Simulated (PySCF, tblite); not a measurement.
# C₄H₁₀GeNO radical: geometry, infrared bands and EPR parameters

What infrared bands and EPR parameters should C₄H₁₀GeNO radical (`[NH][GeH2][C@@H]1CC[C@@H]1O`) show?

The runs use tblite 0.8.0 and PySCF 2.14.0, with density-fitted response routines of our own; the level of theory stands in each step. All values are computed, except where a source is named. Atoms are numbered from 0 throughout.

## 1. The molecule as given

17 atoms, charge 0, multiplicity 2; geometry from: force field or distance geometry start.

Bonds of the start (Å): N0–Ge1 1.87, Ge1–C2 1.96, C2–C3 1.53, C3–C4 1.52, C4–C5 1.52, C5–O6 1.41, C5–C2 1.54, N0–H7 1.05, Ge1–H8 1.54, Ge1–H9 1.55, C2–H10 1.11, C3–H11 1.13, C3–H12 1.10, C4–H13 1.12, C4–H14 1.11, C5–H15 1.13, O6–H16 0.99.

## 2. Geometry optimisation with GFN2-xTB

Job settings and geometry (Å):

```
{"job": {"kind": "relax", "xc": "GFN2-xTB", "basis": "xTB"}, "charge": 0, "multiplicity": 2}
N      2.945500     1.017600     0.761300
Ge     1.904300    -0.202300    -0.203200
C      0.214800    -0.507600     0.741500
C     -0.757600    -1.373600    -0.065400
C     -1.763600    -0.239700    -0.101200
C     -0.807800     0.647100     0.677200
O     -0.359700     1.745800    -0.080900
H      2.392700     1.911700     0.807500
H      1.643000     0.334300    -1.618100
H      2.670200    -1.551800    -0.290300
H      0.350000    -0.881000     1.772800
H     -1.133100    -2.248800     0.536700
H     -0.392800    -1.659600    -1.057800
H     -1.940000     0.119300    -1.148900
H     -2.695200    -0.455400     0.460100
H     -1.189500     0.938400     1.697200
H     -1.088200     2.417700    -0.032900
```

Command:

```sh
> OMP_NUM_THREADS=1 python probes_run.py task.json out
```

This one command runs all jobs of the session in turn.

**Question.** This job is followed by: GFN2-xTB harmonic vibrations, gas phase; UKS B3LYP, def2-TZVP-core on Ge, pcH-1 on C H N O, non-relativistic, mean-field spin-orbit, GIAO. What will the session give for the following? strongest single infrared mode (GFN2-xTB); zero-point energy (GFN2-xTB); g(iso) (B3LYP); ⟨S²⟩; largest a(iso); potential on the surface of density 0.002 e/bohr³, 1st and 99th percentile.

As calculated:

| quantity | value |
| --- | --- |
| strongest single infrared mode (GFN2-xTB) | 1905 cm⁻¹, 501 km/mol |
| zero-point energy (GFN2-xTB) | 80.7 kcal/mol |
| g(iso) (B3LYP) | 2.00471 |
| ⟨S²⟩ | 0.755 (exact 0.75) |
| largest a(iso) | 1H on H9, 54.5 MHz |
| potential on the surface of density 0.002 e/bohr³, 1st and 99th percentile | -1.79 V and 2.22 V |

Over 102 steps the energy fell by 0.507 eV; of the close pairs, N0–Ge1 changed most, 1.872 to 1.740 Å. All 45 modes are real, so the xTB geometry is a minimum. The strongest single mode, at 1905 cm⁻¹, moves mainly H9 and H8. GFN2-xTB is a fitted tight-binding method: band positions and strengths are rough. Its intensities can rank the bands wrongly. Most of the unpaired spin sits on N0 (0.93 e). The isotropic g lies 2.4 ppt above the free-electron value. The hyperfine terms hold no scalar relativity, which the heavier nuclei need. These values are for one conformer; the search (at its own cheap level) found 2 more, at 0.48, 0.72 kcal/mol, and measured spectra average over such forms.

Wall times with 17 atoms in the input: PySCF, 4.1 min on one thread of Arm Neoverse V2. Time covers all that its run computed. The hosts were shared with other jobs.
